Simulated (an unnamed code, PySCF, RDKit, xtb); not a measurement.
**Isomers of C3H7F3OSi, a sample narrowed down**

A sample of isomers of C3H7F3OSi is drawn. Aim: find which of them has the lowest free energy at 298.15 K, then its properties. The sample is small against all isomers, and the most stable one of this formula need not be in it.

Plan: many cheap relaxations first (GFN2-xTB), then density-functional screening, relaxation at PBE-D3(BJ)/def2-SVP, vibrations (at GFN2-xTB) and a final energy. The numbers are computed, not measured.

### Step 1. Candidates

Isomers were taken from a list of plausible structures; this is a sample, not all of them. That gives 11 candidates.

| label | SMILES | spin |
| --- | --- | --- |
| c031 | CCO[SiH2]C(F)(F)F | singlet |
| c250 | C[Si@H](O)C(F)(F)CF | singlet |
| c445 | C[SiH2]OCC(F)(F)F | singlet |
| c482 | F[SiH2]CCOC(F)F | singlet |
| c530 | COCC(F)(F)[SiH2]F | singlet |
| c568 | CO[SiH2]CC(F)(F)F | singlet |
| c613 | FC(F)[C@H](F)CO[SiH3] | singlet |
| c731 | FC(F)(F)OCC[SiH3] | singlet |
| c801 | CCO[C@H](F)[SiH](F)F | singlet |
| c880 | C[C@H](O[SiH3])C(F)(F)F | singlet |
| c890 | FC(F)(F)CCO[SiH3] | singlet |

Candidates are built by distance geometry, with a force field where one applies, in up to four conformers (letters a to d).

### Step 2. Search with GFN2-xTB

All 35 starts are relaxed the same way. One of them, c731d (taken from a list of plausible isomers, embedded by distance geometry and MMFF94), in full:

File start.xyz:

```xyz
15
c731d
C      0.234858     0.607075     2.996227
C      0.561010    -1.539084     2.139961
C     -0.254250    -1.691030     0.884083
F     -1.022042     0.619523     2.624272
F      0.265397     0.168640     4.306284
F      0.687680     1.882899     2.997676
O      1.053420    -0.223598     2.206278
Si     0.757276    -1.807158    -0.726246
H      1.398829    -2.209512     2.147737
H     -0.077880    -1.749491     2.978548
H     -0.979918    -0.909690     0.721461
H     -0.792595    -2.655646     0.909930
H      1.499098    -0.527389    -0.988372
H     -0.135789    -2.070874    -1.906342
H      1.724782    -2.903364    -0.630121
```

Run with:

```bash
$ xtb start.xyz --gfn 2 --opt
```

The program printed, shortened:

```text
* xtb version 6.7.1
[...]
          :  # basis functions                  45          :
[...]
          :  # electrons                        50          :
[...]
          :  Hamiltonian                  GFN2-xTB          :
[...]
          :  net charge                          0          :
          :  unpaired electrons                  0          :
[...]
   *** convergence criteria satisfied after 12 iterations ***
[...]
   *** GEOMETRY OPTIMIZATION CONVERGED AFTER 29 ITERATIONS ***
[...]
   *** convergence criteria satisfied after 3 iterations ***
[...]
         ::                     SUMMARY                     ::
         :::::::::::::::::::::::::::::::::::::::::::::::::::::
         :: total energy             -30.009246709667 Eh    ::
         :: gradient norm              0.000744309935 Eh/a0 ::
         :: HOMO-LUMO gap              6.157446168290 eV    ::
         ::.................................................::
         :: SCC energy               -30.182539291198 Eh    ::
         :: -> isotropic ES            0.076147826176 Eh    ::
         :: -> anisotropic ES          0.001220415711 Eh    ::
         :: -> anisotropic XC         -0.019285938481 Eh    ::
         :: -> dispersion             -0.010160076380 Eh    ::
         :: repulsion energy           0.173292581530 Eh    ::
         :: add. restraining           0.000000000000 Eh    ::
         :: total charge               0.000000000000 e     ::
         :::::::::::::::::::::::::::::::::::::::::::::::::::::
[...]
        25        2.0000           -0.4198045             -11.4235 (HOMO)
        26                         -0.1935225              -5.2660 (LUMO)
[...]
          | TOTAL ENERGY              -30.009246709667 Eh   |
          | GRADIENT NORM               0.000744309935 Eh/α |
          | HOMO-LUMO GAP               6.157446168290 eV   |
           -------------------------------------------------
[...]
```

### Step 3. Distinct minima at GFN2-xTB

35 of the 35 relaxations converged; 1 ended on a minimum already found. 34 distinct structures remain, the lowest 22 here:

```csv
label,start,SMILES after,spin,energy (kcal/mol)
c801c,drawn,CCO[C@H](F)[SiH](F)F,singlet,0.0
c801b,drawn,CCO[C@H](F)[SiH](F)F,singlet,0.0
c801d,drawn,CCO[C@H](F)[SiH](F)F,singlet,0.1
c482d,drawn,F[SiH2]CCOC(F)F,singlet,31.0
c482b,drawn,F[SiH2]CCOC(F)F,singlet,31.5
c880a,drawn,C[C@H](O[SiH3])C(F)(F)F,singlet,31.5
c482c,drawn,F[SiH2]CCOC(F)F,singlet,32.0
c482a,drawn,F[SiH2]CCOC(F)F,singlet,32.4
c890a,drawn,FC(F)(F)CCO[SiH3],singlet,33.4
c890b,drawn,FC(F)(F)CCO[SiH3],singlet,33.8
c568a,drawn,CO[SiH2]CC(F)(F)F,singlet,34.4
c568c,drawn,CO[SiH2]CC(F)(F)F,singlet,36.6
c568b,drawn,CO[SiH2]CC(F)(F)F,singlet,36.8
c568d,drawn,CO[SiH2]CC(F)(F)F,singlet,36.9
c530b,drawn,COCC(F)(F)[SiH2]F,singlet,39.2
c530c,drawn,COCC(F)(F)[SiH2]F,singlet,39.4
c530a,drawn,COCC(F)(F)[SiH2]F,singlet,39.8
c031b,drawn,CCO[SiH2]C(F)(F)F,singlet,40.4
c031a,drawn,CCO[SiH2]C(F)(F)F,singlet,41.2
c445a,drawn,C[SiH2]OCC(F)(F)F,singlet,43.2
c613c,drawn,FC(F)[C@H](F)CO[SiH3],singlet,43.6
c613a,drawn,FC(F)[C@H](F)CO[SiH3],singlet,43.6
```

### Step 4. Second filter: single points

A choice of the minima (the low ones first, few conformers of a pattern, up to a cap) and the lowest that fell apart get a single point at r2SCAN-D4/def2-SVP on the tight-binding geometry, and one at HF/STO-3G for comparison. The lowest singlets are also tried as triplets at the same geometry (label ending in t). The first, c801c:

File input.yaml:

```yaml
crystal:
  periodic: [false, false, false]
  atoms:
    - symbol: C
      position_ang: [-1.128063, -0.391226, 0.452029]
    - symbol: C
      position_ang: [-0.070296, 0.043960, -0.553405]
    - symbol: C
      position_ang: [1.582186, -1.671750, -0.434311]
    - symbol: F
      position_ang: [1.020661, -2.499356, 0.544054]
    - symbol: F
      position_ang: [4.005344, -0.981619, -1.681162]
    - symbol: F
      position_ang: [3.947545, -3.268433, -0.706910]
    - symbol: O
      position_ang: [1.251811, -0.358829, -0.204077]
    - symbol: Si
      position_ang: [3.493408, -1.770632, -0.392528]
    - symbol: H
      position_ang: [-1.211951, -1.474124, 0.487277]
    - symbol: H
      position_ang: [-2.089554, 0.026257, 0.165535]
    - symbol: H
      position_ang: [-0.865997, -0.032703, 1.444057]
    - symbol: H
      position_ang: [-0.310477, -0.343545, -1.553486]
    - symbol: H
      position_ang: [-0.015940, 1.134157, -0.599248]
    - symbol: H
      position_ang: [1.142453, -2.045626, -1.377727]
    - symbol: H
      position_ang: [4.139037, -1.281642, 0.794431]
basis:
  gaussian: {orbitals: def2-SVP}
hamiltonian: {xc: r2scan, dispersion: d4}
scf: {lower_state_search: "off"}
```

Run with:

```bash
$ dft run input.yaml --threads 4 --pin off --max-ram 7830MiB --events-out events.jsonl --progress --plain --runs-dir runs
```

The program printed, shortened:

```text
Warning: RAYON_NUM_THREADS=4 ignored (pool sized by the plan → 4); use --threads N
Functional definition: r2SCAN
  name "r2SCAN"
[...]
1663 factors; their error is unknown
[...]
mean field -21283.36488513 eV, -782.1492331457 hartree, gradient 3.7e-6 eV, S^2 0.000000; 0 other end points of the search recorded, 0 dependent functions left out
reference -21283.36489661 eV, -782.1492335674 hartree; 37, 37 occupied and 114, 114 virtual orbitals, 1663 factors
Total energy: -21283.44998284 eV, -782.1523604289 hartree
Checks for a lower state left out: stability, starts, cluster_reference, orbital_swaps, neighbouring_geometries, increment
```

Run time: 1.9 s. Hardware: 4 threads of Arm Neoverse V1, shared host; peak memory 0.2 GiB.

Relative energies in kcal/mol, each column from its lowest structure that stays in one piece:

```
 label                SMILES     spin  GFN2-xTB  HF/STO-3G  r2SCAN-D4/def2-SVP
 c801b  CCO[C@H](F)[SiH](F)F  singlet       0.0        0.0                 0.0
 c801c  CCO[C@H](F)[SiH](F)F  singlet       0.0        1.1                 0.3
 c482b       F[SiH2]CCOC(F)F  singlet      31.5       10.9                29.5
 c482d       F[SiH2]CCOC(F)F  singlet      31.0       10.8                29.7
c801bt  CCO[C@H](F)[SiH](F)F  triplet         –          –               160.0
c482bt       F[SiH2]CCOC(F)F  triplet         –          –               196.2
```

### Step 5. Relaxing the best candidates

3 candidates are relaxed at PBE-D3(BJ)/def2-SVP (chosen among the lowest in one piece, one conformer a pattern, with other spins of them). The first, c801b:

File input.yaml:

```yaml
crystal:
  periodic: [false, false, false]
  atoms:
    - symbol: C
      position_ang: [-1.655389, -1.909180, 1.589072]
    - symbol: C
      position_ang: [-0.442961, -1.714508, 0.697534]
    - symbol: C
      position_ang: [1.337640, -0.196826, 0.372570]
    - symbol: F
      position_ang: [2.341265, -1.168799, 0.458319]
    - symbol: F
      position_ang: [3.161100, 1.992882, 0.108940]
    - symbol: F
      position_ang: [0.818200, 2.553497, 0.719589]
    - symbol: O
      position_ang: [0.269671, -0.564027, 1.150142]
    - symbol: Si
      position_ang: [1.962482, 1.486317, 1.033973]
    - symbol: H
      position_ang: [-2.292807, -1.030208, 1.545950]
    - symbol: H
      position_ang: [-2.217901, -2.777593, 1.258540]
    - symbol: H
      position_ang: [-1.338815, -2.058072, 2.617521]
    - symbol: H
      position_ang: [0.216442, -2.590423, 0.741325]
    - symbol: H
      position_ang: [-0.747104, -1.558291, -0.347924]
    - symbol: H
      position_ang: [1.079461, -0.185432, -0.703663]
    - symbol: H
      position_ang: [2.335942, 1.529701, 2.421733]
basis:
  gaussian:
    orbitals: def2-SVP
hamiltonian:
  xc: pbe
  dispersion: d3bj
scf:
  lower_state_search: off
relax:
  f_tol: 0.006
```

Run with:

```bash
$ dft run input.yaml --threads 4 --pin off --max-ram 7830MiB --events-out events.jsonl --progress --plain --runs-dir runs
```

The program printed, shortened:

```text
Warning: RAYON_NUM_THREADS=4 ignored (pool sized by the plan → 4); use --threads N
[...]
Functional definition: PBE
  name "PBE"
[...]
1663 factors; their error is unknown
[...]
mean field -21272.10627616 eV, -781.7354868975 hartree, gradient 5.2e-6 eV, S^2 0.000000; 0 other end points of the search recorded, 0 dependent functions left out
[...]
reference -21272.10631528 eV, -781.7354883350 hartree; 37, 37 occupied and 114, 114 virtual orbitals, 1663 factors
[...]
Atom 11 at     0.222086    -2.590708     0.714730 Å, force     0.000213     0.000597    -0.000457 eV/Å
Atom 12 at    -0.774223    -1.560240    -0.369759 Å, force    -0.000357    -0.000326     0.001626 eV/Å
Atom 13 at     1.087967    -0.208037    -0.748472 Å, force    -0.001330     0.000130     0.001196 eV/Å
Atom 14 at     2.287333     1.459742     2.441385 Å, force    -0.000851     0.000353    -0.000046 eV/Å
Dipole moment:    -0.387251    -0.356682    -0.010611 e Å
Checks for a lower state left out: stability, starts, cluster_reference, orbital_swaps, neighbouring_geometries, increment
```

Wall time 14 s (4 threads of Arm Neoverse V1, shared host); peak memory 0.2 GiB.

Energy change by step (eV): 0.0000, -0.1289, -0.1580, -0.1592, -0.1590, -0.1595, -0.1595, -0.1596, -0.1596.

After the run. Bond lengths: C1–C2 1.514 Å, C3–F4 1.413 Å, C2–O7 1.439 Å, C3–O7 1.376 Å, C3–Si8 1.904 Å, F5–Si8 1.629 Å, F6–Si8 1.629 Å, C1–H9 1.108 Å, C1–H10 1.108 Å, C1–H11 1.108 Å, C2–H12 1.112 Å, C2–H13 1.117 Å, C3–H14 1.121 Å, Si8–H15 1.489 Å. Some angles: C1–C2–O7 108.6°, F4–C3–O7 111.5°, F4–C3–Si8 107.0°, O7–C3–Si8 106.1°, C2–O7–C3 115.3°, C3–Si8–F5 108.7°, C3–Si8–F6 109.0°, F5–Si8–F6 107.0°, C1–C2–H12 111.4°, C1–C2–H13 111.4°.

### Step 6. After refinement

```csv
label,spin,r2SCAN-D4/def2-SVP (kcal/mol),"PBE-D3(BJ)/def2-SVP, relaxed (kcal/mol)",time,note
c801b,singlet,0.0,0.0,14 s,
c482b,singlet,29.5,28.4,16 s,
c801bt,triplet,160.0,77.0,3.3 min,fell apart ([CH3][CH2][O][CH][F].[F][SiH][F] ‡)
```

‡ marks the bonded skeleton alone, with all bonds drawn single: no Lewis structure was assigned that passes a check against the bond lengths.

c801b: Bond lengths: C1–C2 1.514 Å, C3–F4 1.413 Å, C2–O7 1.439 Å, C3–O7 1.376 Å, C3–Si8 1.904 Å, F5–Si8 1.629 Å, F6–Si8 1.629 Å, C1–H9 1.108 Å, C1–H10 1.108 Å, C1–H11 1.108 Å, C2–H12 1.112 Å, C2–H13 1.117 Å, C3–H14 1.121 Å, Si8–H15 1.489 Å. Some angles: C1–C2–O7 108.6°, F4–C3–O7 111.5°, F4–C3–Si8 107.0°, O7–C3–Si8 106.1°, C2–O7–C3 115.3°, C3–Si8–F5 108.7°, C3–Si8–F6 109.0°, F5–Si8–F6 107.0°, C1–C2–H12 111.4°, C1–C2–H13 111.4°.

c482b: Bond lengths: C1–C2 1.523 Å, C3–F5 1.373 Å, C3–F6 1.346 Å, C2–O7 1.435 Å, C3–O7 1.367 Å, C1–Si8 1.892 Å, F4–Si8 1.648 Å, Si8–H9 1.497 Å, Si8–H10 1.503 Å, C1–H11 1.110 Å, C1–H12 1.112 Å, C2–H13 1.115 Å, C2–H14 1.112 Å, C3–H15 1.119 Å. Some angles: C1–C2–O7 107.8°, C2–C1–Si8 112.2°, F5–C3–F6 108.1°, F5–C3–O7 110.8°, F6–C3–O7 107.3°, C2–O7–C3 114.7°, C1–Si8–F4 106.6°, C1–C2–H13 110.1°, C1–C2–H14 112.1°, O7–C2–H13 109.5°.

c801bt: Bond lengths: C1–C2 1.513 Å, C3–F4 1.360 Å, C2–O7 1.445 Å, C3–O7 1.339 Å, F5–Si8 1.645 Å, F6–Si8 1.645 Å, C1–H9 1.108 Å, C1–H10 1.108 Å, C1–H11 1.108 Å, C2–H12 1.113 Å, C2–H13 1.111 Å, C3–H14 1.106 Å, Si8–H15 1.519 Å. Some angles: C1–C2–O7 108.2°, F4–C3–O7 115.4°, C2–O7–C3 116.7°, F5–Si8–F6 103.8°, C1–C2–H12 111.8°, C1–C2–H13 111.8°, O7–C2–H12 108.5°, O7–C2–H13 109.0°, C2–C1–H9 110.8°, C2–C1–H10 110.0°. A long bond or contact: C3–Si8 2.852 Å.

### Step 7. Are they minima? Harmonic frequencies

The lowest few in one piece go on as finalists (c801bt drops out). In this search the thermal terms come from GFN2-xTB at its own nearest minimum. The first, c801b:

File start.xyz:

```xyz
15
c801b
C     -1.649679    -1.906992     1.602117
C     -0.456932    -1.710386     0.690159
C      1.341195    -0.194490     0.343089
F      2.413138    -1.101503     0.498276
F      3.241676     1.951183     0.131215
F      0.777365     2.602888     0.729730
O      0.266665    -0.546283     1.127031
Si     1.938963     1.491767     0.993772
H     -2.319174    -1.024674     1.570628
H     -2.228798    -2.798427     1.290168
H     -1.320356    -2.054801     2.649552
H      0.222086    -2.590708     0.714730
H     -0.774223    -1.560240    -0.369759
H      1.087967    -0.208037    -0.748472
H      2.287333     1.459742     2.441385
```

Run with:

```bash
$ xtb start.xyz --gfn 2 --ohess tight
```

The program printed, shortened:

```text
[...]
         ::                     SUMMARY                     ::
         :::::::::::::::::::::::::::::::::::::::::::::::::::::
         :: total energy             -30.108757006938 Eh    ::
         :: gradient norm              0.000158725015 Eh/a0 ::
         :: HOMO-LUMO gap              6.121752842851 eV    ::
         ::.................................................::
         :: SCC energy               -30.292718905727 Eh    ::
         :: -> isotropic ES            0.072360636196 Eh    ::
         :: -> anisotropic ES         -0.001923804928 Eh    ::
         :: -> anisotropic XC         -0.005592913524 Eh    ::
         :: -> dispersion             -0.008775500300 Eh    ::
         :: repulsion energy           0.183961898789 Eh    ::
         :: add. restraining           0.000000000000 Eh    ::
         :: total charge               0.000000000000 e     ::
         :::::::::::::::::::::::::::::::::::::::::::::::::::::
[...]
          | TOTAL ENERGY              -30.108757006940 Eh   |
          | TOTAL ENTHALPY            -29.995504051452 Eh   |
          | TOTAL FREE ENERGY         -30.043645948379 Eh   |
          | GRADIENT NORM               0.000158851754 Eh/α |
[...]
```

### Step 8. Thermal terms of the finalists

As xtb prints them, at 298.15 K, with its own treatment of low modes:

| label | SMILES | spin | lowest mode (cm⁻¹) | zero-point (kcal/mol) | G − E (kcal/mol) |
| --- | --- | --- | --- | --- | --- |
| c801b | CCO[C@H](F)[SiH](F)F | singlet | 24 | 63.9 | 40.9 |
| c482b | F[SiH2]CCOC(F)F | singlet | 20 | 62.6 | 40.0 |

### Step 9. Last filter: a higher level

Single points at CCSD(T)/def2-SVP + MP2/def2-TZVPP - MP2/def2-SVP on the refined geometries decide the order.

c801b, CCSD(T)/def2-SVP:

File input.yaml:

```yaml
basis:
  gaussian: {orbitals: def2-SVP}
crystal:
  periodic: [false, false, false]
  atoms:
    - {symbol: C, position_ang: [-1.649679, -1.906992, 1.602117]}
    - {symbol: C, position_ang: [-0.456932, -1.710386, 0.690159]}
    - {symbol: C, position_ang: [1.341195, -0.194490, 0.343089]}
    - {symbol: F, position_ang: [2.413138, -1.101503, 0.498276]}
    - {symbol: F, position_ang: [3.241676, 1.951183, 0.131215]}
    - {symbol: F, position_ang: [0.777365, 2.602888, 0.729730]}
    - {symbol: O, position_ang: [0.266665, -0.546283, 1.127031]}
    - {symbol: Si, position_ang: [1.938963, 1.491767, 0.993772]}
    - {symbol: H, position_ang: [-2.319174, -1.024674, 1.570628]}
    - {symbol: H, position_ang: [-2.228798, -2.798427, 1.290168]}
    - {symbol: H, position_ang: [-1.320356, -2.054801, 2.649552]}
    - {symbol: H, position_ang: [0.222086, -2.590708, 0.714730]}
    - {symbol: H, position_ang: [-0.774223, -1.560240, -0.369759]}
    - {symbol: H, position_ang: [1.087967, -0.208037, -0.748472]}
    - {symbol: H, position_ang: [2.287333, 1.459742, 2.441385]}
correlation: {method: ccsd_t, frozen_orbitals: {Si: 5, C: 1, O: 1, F: 1, H: 0}}
```

Run with:

```bash
$ dft run input.yaml --threads 4 --pin off --max-ram 7830MiB --events-out events.jsonl --progress --plain --runs-dir runs
```

The program printed, shortened:

```text
Warning: RAYON_NUM_THREADS=4 ignored (pool sized by the plan → 4); use --threads N
Functional definition: HF
  name "HF"
[...]
1482 factors; integrals over basis functions are off by at most 1.3e-3 eV
[...]
mean field -21209.18145768 eV, -779.4230424703 hartree, gradient 1.6e-6 eV, S^2 0.000000; 0 other end points of the search recorded, 0 dependent functions left out
12 core orbitals not correlated: weight in the atoms' cores, before any rotation towards them, 1.000 or more for the frozen orbitals, at most 0.000 for the correlated occupied ones
reference -21209.18145768 eV, -779.4230424703 hartree; 25, 25 occupied and 114, 114 virtual orbitals, 1482 factors
second order -33.98194778 eV of doubles, -0.00000000 eV of singles
cycle   1  -34.52813946 eV  change   -5.5e-1 eV  update   1.3e-1
[...]
cycle   9  -35.51488377 eV  change   -3.3e-5 eV  update   2.4e-5
perturbative correction -0.80174685 eV, -0.0294636533 hartree
Total energy: -21245.49808831 eV, -780.7576540294 hartree
```

Wall time 58 s (4 threads of Arm Neoverse V1, shared host); peak memory 1.5 GiB.

### Step 10. c801b at MP2/def2-TZVPP

File input.yaml:

```yaml
crystal:
  periodic: [false, false, false]
  atoms:
    - symbol: C
      position_ang: [-1.649679, -1.906992, 1.602117]
    - symbol: C
      position_ang: [-0.456932, -1.710386, 0.690159]
    - symbol: C
      position_ang: [1.341195, -0.194490, 0.343089]
    - symbol: F
      position_ang: [2.413138, -1.101503, 0.498276]
    - symbol: F
      position_ang: [3.241676, 1.951183, 0.131215]
    - symbol: F
      position_ang: [0.777365, 2.602888, 0.729730]
    - symbol: O
      position_ang: [0.266665, -0.546283, 1.127031]
    - symbol: Si
      position_ang: [1.938963, 1.491767, 0.993772]
    - symbol: H
      position_ang: [-2.319174, -1.024674, 1.570628]
    - symbol: H
      position_ang: [-2.228798, -2.798427, 1.290168]
    - symbol: H
      position_ang: [-1.320356, -2.054801, 2.649552]
    - symbol: H
      position_ang: [0.222086, -2.590708, 0.714730]
    - symbol: H
      position_ang: [-0.774223, -1.560240, -0.369759]
    - symbol: H
      position_ang: [1.087967, -0.208037, -0.748472]
    - symbol: H
      position_ang: [2.287333, 1.459742, 2.441385]
basis:
  gaussian:
    orbitals: def2-TZVPP
magnetization:
  spin_polarized: false
correlation:
  method: mp2
  frozen_orbitals: {Si: 5, C: 1, O: 1, F: 1, H: 0}
```

Run with:

```bash
$ dft run input.yaml --threads 4 --pin off --max-ram 7830MiB --events-out events.jsonl --progress --plain --runs-dir runs
```

The program printed, shortened:

```text
Warning: RAYON_NUM_THREADS=4 ignored (pool sized by the plan → 4); use --threads N
[... 2 set-up lines as earlier in the session ...]
[...]
2185 factors; integrals over basis functions are off by at most 1.0e-3 eV
[...]
mean field -21228.66637613 eV, -780.1391000161 hartree, gradient 1.6e-6 eV, S^2 0.000000; 0 other end points of the search recorded, 0 dependent functions left out
12 core orbitals not correlated: weight in the atoms' cores, before any rotation towards them, 1.000 or more for the frozen orbitals, at most 0.000 for the correlated occupied ones
reference -21228.66637613 eV, -780.1391000161 hartree; 25, 25 occupied and 320, 320 virtual orbitals, 2185 factors
second order -43.89981751 eV of doubles, -0.00000000 eV of singles
Total energy: -21272.56619364 eV, -781.7523885531 hartree
```

Wall time 11 s (4 threads of Arm Neoverse V1, shared host); peak memory 1.3 GiB.

[end of part 1 of 2]
